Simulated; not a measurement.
# As13P3: band edges up the ladder, part 3 of 4

Aim: the gap, band edges and levels at named points of As13P3.

DFT PBE+D3(BJ), scalar-relativistic, plane waves, PAW. The steps go on from the part before.

## 5. Relaxation repeated from the new cell

File input.yaml:

```yaml
crystal:
  lattice:
    - [1.8282784849, 5.3681261291, 4.3344148802]
    - [1.8279258142, 5.3385745845, -4.2990495977]
    - [-5.4801699356, 5.3520531116, 0.0174634539]
  atoms:
    - { symbol: As, position: [0.1089352898, 0.0578341333, 0.0518022235] }
    - { symbol: As, position: [0.609701426, 0.5574122177, 0.0579086668] }
    - { symbol: As, position: [0.8561835636, 0.8060413756, 0.55573449] }
    - { symbol: As, position: [0.3609363236, 0.3086112254, 0.5566209081] }
    - { symbol: As, position: [0.5816354388, 0.0012210253, 0.1923817709] }
    - { symbol: As, position: [0.0601221644, 0.5124190698, 0.1923633506] }
    - { symbol: As, position: [0.3311559819, 0.7565805229, 0.6811485161] }
    - { symbol: P, position: [0.8266566993, 0.2540190627, 0.7098291666] }
    - { symbol: As, position: [0.1233658227, 0.1941011281, 0.4540971865] }
    - { symbol: P, position: [0.6455192122, 0.698626274, 0.4425960287] }
    - { symbol: P, position: [0.8883118878, 0.9633424784, 0.9376780523] }
    - { symbol: As, position: [0.3883100937, 0.4375908885, 0.9436750752] }
    - { symbol: As, position: [0.6814488399, 0.2394549174, 0.3090087657] }
    - { symbol: As, position: [0.1766700656, 0.738850052, 0.3036858667] }
    - { symbol: As, position: [0.4323063799, 0.9877554325, 0.8045534446] }
    - { symbol: As, position: [0.9287408108, 0.4861401963, 0.8069164876] }
basis:
  ecutwfc: 420
kpoints:
  mp_grid: { grid: [6, 6, 6] }
hamiltonian:
  xc: pbe
  dispersion: d3bj
scf:
  occupations: { method: gaussian, width: 0.1 }
output:
  forces: true
  stress: true
  eigenvalues: true
relax:
  adjacent_minimum: "off"
  f_tol: 0.005
  max_steps: 80
  cell: { stress_tol: 0.05 }
```

Run with:

```bash
dft run input.yaml --threads 4 --pin off --max-ram 10240MiB --backend cpu --events-out ev --progress --plain --runs-dir out
```

The program printed:

```text
Warning: RAYON_NUM_THREADS=4 ignored (pool sized by the plan → 4); use --threads N
Engine: dft, aarch64-unknown-linux-gnu
Pseudopotentials: kind: paw
Pseudopotential: As, paw, valence charge 15, recommended cutoff 420 eV (normal), As.paw
Pseudopotential: P, paw, valence charge 5, recommended cutoff 420 eV (normal), P.paw
Functional definition: PBE
  parameter kappa = 0.804
  parameter beta = 0.06672455060314922
  exchange = pbe_x(kappa = kappa, mu = beta*pi^2/3)
  correlation = pbe_c(beta = beta)
Crystal: 16 atoms, lattice volume = 337.749 Å³
Basis set: ecut = 420 eV, 6603 PW (Γ), exchange–correlation on 96×96×108 points (8 copies of the dense FFT grid, shifted against one another)
Bands: 126, of which v1, the nominal top of the filled ones, is band 105 counted from 1 (104 counted from 0)
Symmetry: 1 space group operations
Space group: P1 (ITA 1), of the structure as read, at distance tolerance 7.0e-5 Å
k-points: 112 of 216 (time reversal used)
Non-local potential: As, projectors of the file, l = 0: 2, l = 1: 2, l = 2: 3, l = 3: 1
Non-local potential: P, projectors of the file, l = 0: 2, l = 1: 2, l = 2: 2
PAW form: soft (Blöchl's): semilocal exchange-correlation on the pseudo side does not see the compensation charge
PAW one-centre angular grid: As, 590 points (default); XC on 64 Gauss nodes
PAW one-centre angular grid: P, 110 points (default); XC on 64 Gauss nodes
Initial density: superposition of atomic densities (neutral atoms: chi_scale 0, normalization atom), corrected by the library's trained network
Initial wavefunctions: pseudopotential atomic-orbital guess
Functional: x = pbe(κ = 0.804, μ = 0.2195149727645171), c = pbe(β = 0.06672455060314922)
SCF iter   1: F=—  HF=-65402.471871 eV  |F-HF|=—  |Δ(HF+E_count)|=         —  Δρ=1.78e-3  dr2=1.94e-2  ethr=1.77e-3  ⟨swp⟩=6.6  Hψ=53996  notcnv=0  defer=28
preconditioner: auto → Kerker (q_TF=auto, 2.521 Å⁻¹)  [metal: Δε(μ)=0.030 eV  Ē_g=8.975 eV  σ=0.100 eV  W_gap=0.17  n_scr=90 (ndim 8)  ℏωp=18.1 eV  f_vac=0.000  D(μ)=0.93/eV (n_scr^D=0)]
SCF iter   2: F=—  HF=-65402.462743 eV  |F-HF|=—  |Δ(HF+E_count)|=   9.13e-3  Δρ=1.18e-3  dr2=1.11e-2  ethr=9.23e-6  ⟨swp⟩=3.0  Hψ=29677  notcnv=0  defer=58
SCF iter   3: F=—  HF=-65402.462431 eV  |F-HF|=—  |Δ(HF+E_count)|=   3.12e-4  Δρ=4.03e-4  dr2=1.43e-3  ethr=5.27e-6  ⟨swp⟩=2.0  Hψ=24237  notcnv=0  defer=58
SCF iter   4: F=—  HF=-65402.461419 eV  |F-HF|=—  |Δ(HF+E_count)|=   1.01e-3  Δρ=2.72e-4  dr2=2.67e-4  ethr=6.83e-7  ⟨swp⟩=2.0  Hψ=24245  notcnv=0  defer=58
SCF iter   5: F=—  HF=-65402.461393 eV  |F-HF|=—  |Δ(HF+E_count)|=   2.54e-5  Δρ=7.93e-5  dr2=8.35e-5  ethr=1.27e-7  ⟨swp⟩=2.0  Hψ=24241  notcnv=0  defer=58
SCF iter   6: F=—  HF=-65402.461382 eV  |F-HF|=—  |Δ(HF+E_count)|=   1.17e-5  Δρ=3.00e-5  dr2=5.74e-6  ethr=3.98e-8  ⟨swp⟩=3.0  Hψ=30076  notcnv=0  defer=58
SCF iter   7: F=—  HF=-65402.461382 eV  |F-HF|=—  |Δ(HF+E_count)|=   4.67e-8  Δρ=1.28e-5  dr2=1.07e-6  ethr=2.73e-9  ⟨swp⟩=2.0  Hψ=24237  notcnv=0  defer=58
SCF iter   8: F=—  HF=-65402.461381 eV  |F-HF|=—  |Δ(HF+E_count)|=   5.77e-7  Δρ=5.40e-6  dr2=1.70e-7  ethr=5.09e-10  ⟨swp⟩=2.0  Hψ=24278  notcnv=0  defer=58
SCF iter   9: F=-65402.461381 eV  HF=-65402.461381 eV  |F-HF|=5.89e-10  |Δ(HF+E_count)|=   1.60e-8  Δρ=1.72e-6  dr2=1.51e-8  ethr=4.76e-11  ⟨swp⟩=10.8  Hψ=72391  notcnv=0
SCF 1 converged in 9 iterations: F = -65402.461381 eV  dr2 = 1.51e-8
relax step   1: F+E_penalty+E_count = -65402.46138105 eV  Δ(F+E_penalty+E_count) = +0.000e0 eV  max|allowed force component| = 8.161e-3 eV/Å  Δτ_max = 0.0000 Å  P = -0.004 GPa  Ω = 337.749 Å³  (9 SCF iters, dr2 threshold 1.00e-7 eV, accepted)
[... 13 lines left out ...]
relax step   2: F+E_penalty+E_count = -65402.46154854 eV  Δ(F+E_penalty+E_count) = -1.675e-4 eV  max|allowed force component| = 6.741e-3 eV/Å  Δτ_max = 0.0041 Å  P = +0.017 GPa  Ω = 337.508 Å³  energy of the carried Pulay correction = +3.475e-5 eV  (6 SCF iters, dr2 threshold 1.41e-8 eV, accepted)
[... 11 lines left out ...]
relax step   3: F+E_penalty+E_count = -65402.46164206 eV  Δ(F+E_penalty+E_count) = -9.352e-5 eV  max|allowed force component| = 3.189e-3 eV/Å  Δτ_max = 0.0013 Å  P = +0.012 GPa  Ω = 337.351 Å³  energy of the carried Pulay correction = +5.743e-5 eV  (6 SCF iters, dr2 threshold 8.67e-9 eV, accepted)
[... 8 lines left out ...]
relax step   4: F+E_penalty+E_count = -65402.46158692 eV  Δ(F+E_penalty+E_count) = +5.514e-5 eV  max|allowed force component| = 3.191e-3 eV/Å  Δτ_max = 0.0000 Å  P = +0.012 GPa  Ω = 337.351 Å³  stress off target by 3.28e-2 GPa  SCF on the basis re-selected at this cell (its energy is not comparable with the rows above)  (4 SCF iters)
basis re-selected at this cell: Δ(F+E_penalty+E_count) = +5.514e-5 eV, ΔP = -0.000 GPa vs the last step (what re-selecting the basis moved, of the pressure what is left beyond the Pulay correction that the steps carried, after the strain that the cell walked since its last selection, with what the two solves' SCF thresholds leave and, on support functions, any second-order correction that the steps lacked; it is no measure of the basis error at this ecutwfc). This SCF's stress stands 3.28e-2 GPa from its target on what of the cell is left free (relax.cell.stress_tol is 5.00e-2 GPa) and its largest allowed force component is 3.19e-3 eV/Å (relax.f_tol is 5.00e-3 eV/Å): within both
SCF converged after 4 iterations
Free energy (F): -65402.461587 eV
Harris-Foulkes:  -65402.461587 eV  (|F-HF|=7.28e-12)
Internal energy: -65402.456385 eV  (E = F + TS)
E sigma→0 (E₀):  -65402.458986 eV
Entropy (-TS):   -0.005202 eV (-0.325 meV/atom)
Fermi energy:    9.957423 eV
--- Per-component energies (eV) ---
  E_band       = -3089.231566
  E_kinetic    = 1544.197093
  E_local      = -23919.090966  (includes V_loc(G=0)·N_el)
  E_nonlocal   = -8616.665316
  E_hartree    = 13054.769144
  E_xc         = -1214.654188
  E_vxc        = -1212.432941  (∫ρ·V_xc dr)
  E_paw        = -25558.341309  (= ΣΔE_a)
  E_vpaw       = 3005.221870  (= ΣTr[D̂ρ^β])
  E_aug_tail   = 0.000107  (compensation charges beyond the density's cutoff)
  E_ewald      = -20686.122446
  E_disp       = -6.548504  (pairwise vdW)
  E_smearing   = -0.005202  (= −TS)
  E_closure    = 0.000000  (closes the sum)
  Σ components = -65402.461587   (vs F -65402.461587, Δ=0.00e0)
--- Forces (eV/Å), atoms counted from 1 ---
  atom   1  As    -0.00038083     0.00054759     0.00062654
  atom   2  As     0.00000204    -0.00115762    -0.00082912
  atom   3  As     0.00011457     0.00139387     0.00083998
  atom   4  As    -0.00014451    -0.00100411    -0.00080752
  atom   5  As     0.00000829     0.00199806     0.00042184
  atom   6  As    -0.00005942     0.00073421    -0.00186686
  atom   7  As     0.00065100     0.00049873     0.00117404
  atom   8  P      0.00129431    -0.00094399    -0.00319109
  atom   9  As     0.00064713     0.00216002     0.00144464
  atom  10  P     -0.00094933    -0.00077590    -0.00087931
  atom  11  P     -0.00076763    -0.00108400     0.00097110
  atom  12  As     0.00003496     0.00182808     0.00172913
  atom  13  As    -0.00056670    -0.00134855    -0.00033263
  atom  14  As     0.00027873    -0.00160238     0.00043289
  atom  15  As    -0.00004723    -0.00110181    -0.00046803
  atom  16  As    -0.00011540    -0.00014214     0.00073439
  max |Σ_I F_I| component: 5.43e-8 eV/Å
--- Stress (GPa, compression-positive) ---
        0.032639      -0.000190      -0.001970
       -0.000190       0.002804      -0.000427
       -0.001970      -0.000427      -0.000933
  P = ⅓ Tr σ = 0.0115 GPa (0.115 kbar)
--- Band table (eV; the first three rows and the last of 112) ---
  k-point 0: bands = ["-26.1501", "-26.1477", "-26.1448", "-26.1279", "-26.1108", "-26.1095", "-26.1086", "-26.1020", "-26.1009", "-26.0969", "-26.0946", "-26.0939", "-26.0921", "-26.0859", "-26.0841", "-26.0793", "-26.0756", "-26.0720", "-26.0668", "-26.0634", "-26.0616", "-26.0584", "-26.0552", "-26.0542", "-26.0507", "-26.0505", "-26.0441", "-26.0422", "-26.0386", "-26.0378", "-26.0335", "-26.0304", "-26.0275", "-26.0245", "-26.0240", "-26.0215", "-26.0192", "-26.0144", "-26.0127", "-26.0090", "-26.0084", "-26.0071", "-26.0032", "-26.0021", "-25.9982", "-25.9960", "-25.9920", "-25.9897", "-25.9881", "-25.9822", "-25.9783", "-25.9742", "-25.9712", "-25.9708", "-25.9671", "-25.9644", "-25.9596", "-25.9578", "-25.9560", "-25.9550", "-25.9439", "-25.9431", "-25.9395", "-25.9346", "-25.9217", "-5.0184", "-2.9271", "-2.8190", "-2.8157", "-2.7980", "-2.4837", "-2.4627", "-2.0086", "-0.1030", "-0.0191", "0.1883", "0.2109", "0.4521", "0.7528", "0.9153", "3.6245", "4.3426", "4.4761", "4.5064", "4.6888", "4.7014", "5.5906", "6.0323", "6.1463", "6.5411", "7.2130", "7.2917", "7.3139", "7.4228", "7.4814", "7.5366", "7.5926", "7.6947", "7.7509", "7.8038", "8.5426", "8.5794", "8.6222", "8.6732", "8.9681", "10.7407", "10.8021", "11.1782", "11.2241", "11.6493", "11.7089", "11.7729", "11.8906", "11.9592", "12.1181", "12.4431", "13.1401", "13.2386", "13.2826", "13.3123", "13.3514", "13.4084", "13.5343", "14.8212", "14.8705", "14.8974"]
[... 3 lines left out ...]
--- Relaxed structure (3 steps of the walk, 3 accepted, 1 SCFs on fresh bases) ---
  F+E_penalty+E_count = -65402.46158692 eV   max|allowed force component| = 3.191e-3 eV/Å   (the final SCF, on the basis selected at the relaxed cell)
  cell:  # Å, volume = 337.3510 Å³
    - [1.828386733083388, 5.37091116589774, 4.326148004735054]
    - [1.8280203965176773, 5.342464955855616, -4.29223235065971]
    - [-5.479750840204973, 5.355143136601909, 0.01672845530994184]
  atoms:
    - { symbol: As, position: [0.1087399742329879, 0.05785324807241872, 0.051891672077927734] }
    - { symbol: As, position: [0.6095636701752006, 0.5577028569671676, 0.05783014960789615] }
    - { symbol: As, position: [0.8562584200555311, 0.8061453848264394, 0.5557118393473758] }
    - { symbol: As, position: [0.3607120576853303, 0.30884352113709257, 0.5566662518189599] }
    - { symbol: As, position: [0.5812745379615337, 0.0016596557239257903, 0.19245113150473142] }
    - { symbol: As, position: [0.059984569413918554, 0.5122998276533596, 0.19224790907922457] }
    - { symbol: As, position: [0.3310071872759784, 0.7567830037600873, 0.6810559994261042] }
    - { symbol: P, position: [0.8264552556757623, 0.25414563126758194, 0.7098089120424378] }
    - { symbol: As, position: [0.12353106022502988, 0.19381594004022468, 0.45417575028138346] }
    - { symbol: P, position: [0.6456475335248097, 0.6987205140243927, 0.44256256174358927] }
    - { symbol: P, position: [0.8882132674454933, 0.9631978393914954, 0.9378285128144658] }
    - { symbol: As, position: [0.3886126847816037, 0.4374389241879301, 0.9435551689024749] }
    - { symbol: As, position: [0.6816801481429883, 0.2394895224309023, 0.30905857801475844] }
    - { symbol: As, position: [0.17689837354787102, 0.7384076494005314, 0.3036110557062056] }
    - { symbol: As, position: [0.4324487816340146, 0.9876200223919056, 0.8046260358044569] }
    - { symbol: As, position: [0.9289724782219456, 0.4858764586245432, 0.806918471728009] }
```

Run time: 22 min. Hardware: 4 threads of Arm Neoverse N1, shared host; peak memory 3.3 GiB.

Step by step:

```
step  energy from step 1 (eV/cell)  largest force component (eV/Å)  pressure (GPa)  volume (Å³)
   1                        0.0000                          0.0082            0.00       337.75
   2                       -0.0002                          0.0067            0.02       337.51
   3                       -0.0003                          0.0032            0.01       337.35
   4                       -0.0002                          0.0032            0.01       337.35
```

Step 1 is the start. Step 4 repeats the geometry before it on a plane-wave basis chosen anew for that cell, so its energy need not be comparable with the rows above.

|  | before | after | change |
| --- | --- | --- | --- |
| a (Å) | 7.138 | 7.135 | 0.0 % |
| b (Å) | 7.094 | 7.093 | 0.0 % |
| c (Å) | 7.660 | 7.662 | 0.0 % |
| α (°) | 70.12 | 70.07 | -0.1 % |
| β (°) | 69.90 | 69.87 | -0.1 % |
| γ (°) | 74.69 | 74.57 | -0.2 % |
| volume (Å³/atom) | 21.11 | 21.08 | -0.1 % |
| shortest distance (Å) | 2.257 | 2.257 | 0.0 % |
| space group (0.01 Å) | P1 | P1 | same |

## 6. Levels with PBE+D3(BJ)

File input.yaml:

```yaml
crystal:
  lattice:
    - [1.8283867331, 5.3709111659, 4.3261480047]
    - [1.8280203965, 5.3424649559, -4.2922323507]
    - [-5.4797508402, 5.3551431366, 0.0167284553]
  atoms:
    - { symbol: As, position: [0.1087399742, 0.0578532481, 0.0518916721] }
    - { symbol: As, position: [0.6095636702, 0.557702857, 0.0578301496] }
    - { symbol: As, position: [0.8562584201, 0.8061453848, 0.5557118393] }
    - { symbol: As, position: [0.3607120577, 0.3088435211, 0.5566662518] }
    - { symbol: As, position: [0.581274538, 0.0016596557, 0.1924511315] }
    - { symbol: As, position: [0.0599845694, 0.5122998277, 0.1922479091] }
    - { symbol: As, position: [0.3310071873, 0.7567830038, 0.6810559994] }
    - { symbol: P, position: [0.8264552557, 0.2541456313, 0.709808912] }
    - { symbol: As, position: [0.1235310602, 0.19381594, 0.4541757503] }
    - { symbol: P, position: [0.6456475335, 0.698720514, 0.4425625617] }
    - { symbol: P, position: [0.8882132674, 0.9631978394, 0.9378285128] }
    - { symbol: As, position: [0.3886126848, 0.4374389242, 0.9435551689] }
    - { symbol: As, position: [0.6816801481, 0.2394895224, 0.309058578] }
    - { symbol: As, position: [0.1768983735, 0.7384076494, 0.3036110557] }
    - { symbol: As, position: [0.4324487816, 0.9876200224, 0.8046260358] }
    - { symbol: As, position: [0.9289724782, 0.4858764586, 0.8069184717] }
basis:
  ecutwfc: 420
kpoints:
  mp_grid: { grid: [6, 6, 6] }
  band_path:
    path:
      - [0.0, 0.0, 0.0]
      - [0.16666667, -0.16666667, -0.5]
      - [-0.5, -0.5, 0.33333333]
    npoints: 1
hamiltonian:
  xc: pbe
  dispersion: d3bj
scf:
  occupations: { method: gaussian, width: 0.1 }
  n_extra_bands: 11
output:
  forces: true
  stress: true
  eigenvalues: true
  write_density: true
  write_potential: true
  elf: true
  volumetric_format: npy
```

Run with:

```bash
dft run input.yaml --threads 4 --pin off --max-ram 10240MiB --backend cpu --events-out ev --progress --plain --runs-dir out
```

The program printed, cut to the lines that bear on the results:

```text
Warning: RAYON_NUM_THREADS=4 ignored (pool sized by the plan → 4); use --threads N
scf.n_extra_bands = 11 over 105 filled bands (N_el = 210.0): the run solves 116 bands
[...]
[... 4 set-up lines as earlier in the session ...]
[...]
Crystal: 16 atoms, lattice volume = 337.351 Å³
[...]
  atom   5  As     0.00000963     0.00199738     0.00042633
  atom   6  As    -0.00006083     0.00072676    -0.00186550
  atom   7  As     0.00064723     0.00049857     0.00117701
  atom   8  P      0.00129991    -0.00094820    -0.00318849
[...]
--- Stress (GPa, compression-positive) ---
        0.032632      -0.000189      -0.001969
       -0.000189       0.002880      -0.000428
       -0.001969      -0.000428      -0.000961
  P = ⅓ Tr σ = 0.0115 GPa (0.115 kbar)
--- Band table (eV; the first three rows and the last of 112) ---
[...]
```

It took 7 min on 4 threads of Arm Neoverse N1, shared host; peak memory 3 GiB.

Levels at named points, in eV from the top of the last band filled by count:

| point | band 103 | band 104 | band 105 | band 106 | band 107 | band 108 |
| --- | --- | --- | --- | --- | --- | --- |
| Γ | -1.41 | -1.36 | -1.07 | 0.70 | 0.77 | 1.14 |
| top* | -1.33 | -1.04 | 0.00 | 0.43 | 0.57 | 1.02 |
| bottom* | -1.59 | -1.44 | -0.24 | -0.10 | 0.17 | 1.08 |

* Points where the relaxation's level has its edges, typed into the path; another level's edges can lie beside them.

(Part 3 of 4 ends here.)
